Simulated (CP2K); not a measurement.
# C3H5Si (SMILES [C]#C[SiH2]C) at GFN2-xTB

Aim: the energy change on altering one bond length of C3H5Si at GFN2-xTB, from 2 runs. 

The calculation is run with CP2K 2026.2.

4 further runs of the same task are left out: 4 set aside as unsound or not needed.

### Step 1. Starting point

C3H5Si has 9 atoms, charge 0, and is taken as a doublet. As SMILES, `[C]#C[SiH2]C`. Geometry: relaxed at GFN2-xTB.

Bond lengths: C1–C2 1.199 Å, C2–Si3 1.872 Å, Si3–C4 1.898 Å, Si3–H5 1.468 Å, Si3–H6 1.467 Å, C4–H7 1.086 Å, C4–H8 1.087 Å, C4–H9 1.087 Å. Some angles: C1–C2–Si3 178.6°, C2–Si3–C4 106.4°, C2–Si3–H5 107.1°, C2–Si3–H6 107.2°, C4–Si3–H5 112.0°, C4–Si3–H6 111.9°, Si3–C4–H7 110.7°, Si3–C4–H8 111.3°, Si3–C4–H9 111.4°, H5–Si3–H6 112.0°.

### Step 2. Energy and gradient at GFN2-xTB

Input file molecule.pdb:

```
HETATM    1 C    MOL A   1       2.739  -1.226  -0.091  1.00  0.00           C
HETATM    2 C    MOL A   1       1.787  -0.501  -0.163  1.00  0.00           C
HETATM    3 Si   MOL A   1       0.328   0.664  -0.293  1.00  0.00          SI
HETATM    4 C    MOL A   1      -1.184  -0.301   0.329  1.00  0.00           C
HETATM    5 H    MOL A   1       0.198   1.036  -1.707  1.00  0.00           H
HETATM    6 H    MOL A   1       0.623   1.824   0.556  1.00  0.00           H
HETATM    7 H    MOL A   1      -2.078   0.314   0.280  1.00  0.00           H
HETATM    8 H    MOL A   1      -1.359  -1.191  -0.270  1.00  0.00           H
HETATM    9 H    MOL A   1      -1.054  -0.619   1.360  1.00  0.00           H
END
```

Input file gas.inp:

```
&GLOBAL
    PROJECT gas
    RUN_TYPE ENERGY_FORCE
    PRINT_LEVEL MEDIUM
&END GLOBAL

&FORCE_EVAL
    METHOD QS
    &DFT
        CHARGE 0
        MULTIPLICITY 2
        UKS T
        &QS
            METHOD XTB
            EPS_DEFAULT 1.0E-10
            &XTB
                GFN_TYPE TBLITE
                &TBLITE
                    METHOD GFN2
                &END TBLITE
                CHECK_ATOMIC_CHARGES F
            &END XTB
        &END QS
        &POISSON
            PERIODIC NONE
            POISSON_SOLVER ANALYTIC
        &END POISSON
        &SCF
            SCF_GUESS ATOMIC
            EPS_SCF 1.0E-07
            MAX_SCF 150
            ADDED_MOS 4
            &DIAGONALIZATION
                ALGORITHM STANDARD
            &END DIAGONALIZATION
            &MIXING
                METHOD DIRECT_P_MIXING
                ALPHA 0.4
            &END MIXING
            &SMEAR ON
                METHOD FERMI_DIRAC
                ELECTRONIC_TEMPERATURE [K] 300
            &END SMEAR
        &END SCF
        &PRINT
            &MOMENTS
                PERIODIC F
                REFERENCE COM
                MAX_MOMENT 1
            &END MOMENTS
            &MO ON
                ENERGIES T
                OCCUPATION_NUMBERS T
                NDIGITS 6
                &EACH
                    QS_SCF 0
                &END EACH
                ADD_LAST NUMERIC
            &END MO
            &HIRSHFELD OFF
            &END HIRSHFELD
        &END PRINT
    &END DFT
    &SUBSYS
        &CELL
            ABC [angstrom] 12.8 11 11.1
            PERIODIC NONE
        &END CELL
        &TOPOLOGY
            COORD_FILE_NAME molecule.pdb
            COORD_FILE_FORMAT PDB
            CONN_FILE_FORMAT OFF
            &CENTER_COORDINATES
            &END CENTER_COORDINATES
        &END TOPOLOGY
    &END SUBSYS
    &PRINT
        &FORCES ON
        &END FORCES
    &END PRINT
&END FORCE_EVAL
```

On the command line:

```sh
OMP_NUM_THREADS=1 cp2k.psmp -i gas.inp -o gas.out
```

Output:

```text
CP2K| version string:                                       CP2K version 2026.2
[...]
 GLOBAL| Method name                                                        CP2K
[...]
 GLOBAL| Run type                                                   ENERGY_FORCE
[...]
                             - Atoms:                                          9
[...]
                             - Spherical basis functions:                     26
[...]
 Number of electrons:                                                         11
[...]
  *** SCF run converged in    26 steps ***
[...]
  Fermi energy:                                                -0.36313219028246
[...]
 TB_DIPOLE| Moment [Debye]         -1.33241429       1.27781684      -0.19219939
 TB_DIPOLE| Derivative [a.u.]       0.00000000       0.00000000       0.00000000
[...]
 ENERGY| Total FORCE_EVAL ( QS ) energy [hartree]            -10.515078945640873
 FORCES| Atomic forces [hartree/bohr]
 FORCES|   Atom     x               y               z               |f|
 FORCES|      1  2.09460843E-03 -1.81078237E-03  2.40531232E-04   2.77923956E-03
 FORCES|      2 -3.02836410E-03  2.88337072E-03 -4.21373345E-04   4.20266241E-03
 FORCES|      3  1.22322125E-03 -1.77329183E-03  2.93211076E-04   2.17412209E-03
 FORCES|      4  4.91776188E-04  2.12266051E-04 -3.75368507E-04   6.54065908E-04
 FORCES|      5 -1.79105353E-04  6.54458692E-05  2.31759755E-04   3.00124097E-04
 FORCES|      6 -1.68088151E-04  5.23081265E-05 -8.33152212E-05   1.94759320E-04
 FORCES|      7 -4.51376780E-04 -1.01138585E-05  1.29462772E-04   4.69684891E-04
 FORCES|      8  4.14174252E-05  2.62199966E-04  1.27053645E-04   2.94290425E-04
 FORCES|      9 -2.40889050E-05  1.18597325E-04 -1.41961407E-04   1.86543941E-04
 FORCES| Sum    -2.11446529E-16  1.96064410E-16 -8.11254276E-17
 FORCES| Total atomic force                                       2.99553372E-16
[...]
```

Wall time 1.2 s (1 thread of Intel Xeon Platinum 8375C at 2.90GHz (Ice Lake), shared host); peak memory 0.18 GiB.

### Step 3. The distorted shape, same level

Input file molecule.pdb:

```
HETATM    1 C    MOL A   1       3.647  -0.647  -0.464  1.00  0.00           C
HETATM    2 C    MOL A   1       2.694   0.078  -0.535  1.00  0.00           C
HETATM    3 Si   MOL A   1       1.235   1.243  -0.666  1.00  0.00          SI
HETATM    4 C    MOL A   1      -1.184  -0.301   0.329  1.00  0.00           C
HETATM    5 H    MOL A   1       1.105   1.615  -2.079  1.00  0.00           H
HETATM    6 H    MOL A   1       1.531   2.403   0.183  1.00  0.00           H
HETATM    7 H    MOL A   1      -2.078   0.314   0.280  1.00  0.00           H
HETATM    8 H    MOL A   1      -1.359  -1.191  -0.270  1.00  0.00           H
HETATM    9 H    MOL A   1      -1.054  -0.619   1.360  1.00  0.00           H
END
```

Input file mol.inp:

```
&global
   project_name mol
   run_type ENERGY_FORCE
   print_level MEDIUM
&end global
&force_eval
   method QUICKSTEP
   &dft
      multiplicity 2
      lsd T
      &qs
         method XTB
         eps_default 1.0E-10
         &xtb
            gfn_type TBLITE
            &tblite
               method GFN2
            &end tblite
            check_atomic_charges F
         &end xtb
      &end qs
      &poisson
         periodic NONE
         poisson_solver ANALYTIC
      &end poisson
      &scf
         scf_guess ATOMIC
         eps_scf 1.0E-07
         max_scf 150
         added_mos 4
         &diagonalization
            algorithm STANDARD
         &end diagonalization
         &mixing
            method DIRECT_P_MIXING
            alpha 0.4
         &end mixing
         &smear ON
            method FERMI_DIRAC
            electronic_temperature [K] 300
         &end smear
      &end scf
      &print
         &moments
            periodic F
            reference COM
            max_moment 1
         &end moments
         &mo ON
            energies T
            occupation_numbers T
            ndigits 6
            &each
               qs_scf 0
            &end each
            add_last NUMERIC
         &end mo
         &hirshfeld OFF
         &end hirshfeld
      &end print
   &end dft
   &subsys
      &cell
         abc 13.7 11.6 11.4
         periodic NONE
      &end cell
      &topology
         coord_file_name molecule.pdb
         coord_file_format PDB
         conn_file_format OFF
         &center_coordinates
         &end center_coordinates
      &end topology
   &end subsys
   &print
      &forces ON
      &end forces
   &end print
&end force_eval
```

On the command line:

```sh
OMP_NUM_THREADS=1 cp2k.psmp -i mol.inp > mol.out 2>&1
```

Output:

```text
CP2K| version string:                                       CP2K version 2026.2
[...]
 GLOBAL| Method name                                                        CP2K
[...]
 GLOBAL| Run type                                                   ENERGY_FORCE
[...]
                             - Atoms:                                          9
[...]
                             - Spherical basis functions:                     26
[...]
 Number of electrons:                                                         11
[...]
  *** SCF run converged in    43 steps ***
[...]
  Fermi energy:                                                -0.34923147021124
[...]
 TB_DIPOLE| Moment [Debye]         -1.22019945       2.29875498      -0.57150308
 TB_DIPOLE| Derivative [a.u.]       0.00000000       0.00000000       0.00000000
[...]
 ENERGY| Total FORCE_EVAL ( QS ) energy [hartree]            -10.407191755543840
 FORCES| Atomic forces [hartree/bohr]
 FORCES|   Atom     x               y               z               |f|
 FORCES|      1  1.92216133E-02 -1.02928633E-02 -4.62633854E-05   2.18040270E-02
 FORCES|      2 -3.82757203E-02  1.35957931E-02  2.46793861E-03   4.06935754E-02
 FORCES|      3  8.22328905E-03 -1.93904800E-02  5.47100166E-03   2.17610904E-02
 FORCES|      4 -1.96198367E-03 -2.20115199E-03  9.63050421E-04   3.10192136E-03
 FORCES|      5 -8.57541797E-03 -7.28835474E-04  2.15199628E-03   8.87130669E-03
 FORCES|      6 -8.70532932E-03 -1.09208361E-03  1.51009659E-03   8.90257249E-03
 FORCES|      7  8.52212679E-03  8.27977782E-03 -4.46002317E-03   1.26914606E-02
 FORCES|      8  1.05347816E-02  5.45837826E-03 -5.40666540E-03   1.30386943E-02
 FORCES|      9  1.10166406E-02  6.37146519E-03 -2.65113160E-03   1.29996322E-02
 FORCES| Sum    -4.85722573E-16  3.16587034E-16 -1.15792792E-16
 FORCES| Total atomic force                                       5.91237464E-16
[...]
```

Wall time 1.3 s (1 thread of Intel Xeon Platinum 8375C at 2.90GHz (Ice Lake), shared host); peak memory 0.19 GiB.

### Step 4. Outcome

At GFN2-xTB:

| quantity | value |
| --- | --- |
| first shape: total energy | -10.51508 Eh |
| first shape: dipole moment (from atomic charges alone) | 1.86 D |
| first shape: HOMO energy (highest over α and β) | -10.34 eV |
| first shape: LUMO energy (lowest over α and β) | -9.43 eV |
| first shape: largest force on an atom | 0.216 eV/Å |
| distorted shape: total energy | -10.40719 Eh |
| distorted shape: dipole moment (from atomic charges alone) | 2.66 D |
| distorted shape: HOMO energy (highest over α and β) | -9.68 eV |
| distorted shape: LUMO energy (lowest over α and β) | -9.32 eV |
| distorted shape: largest force on an atom | 2.093 eV/Å |
| energy change with the Si3–C4 bond stretched from 1.898 to 3.037 Å | 2.936 eV |

With the Si3–C4 bond stretched from 1.898 to 3.037 Å the energy rises by 2.94 eV (283 kJ/mol). The dipole (first shape) comes from point charges on the atoms alone, without atomic dipoles, so it is partial. The dipole (distorted shape) comes from point charges on the atoms alone, without atomic dipoles, so it is partial.
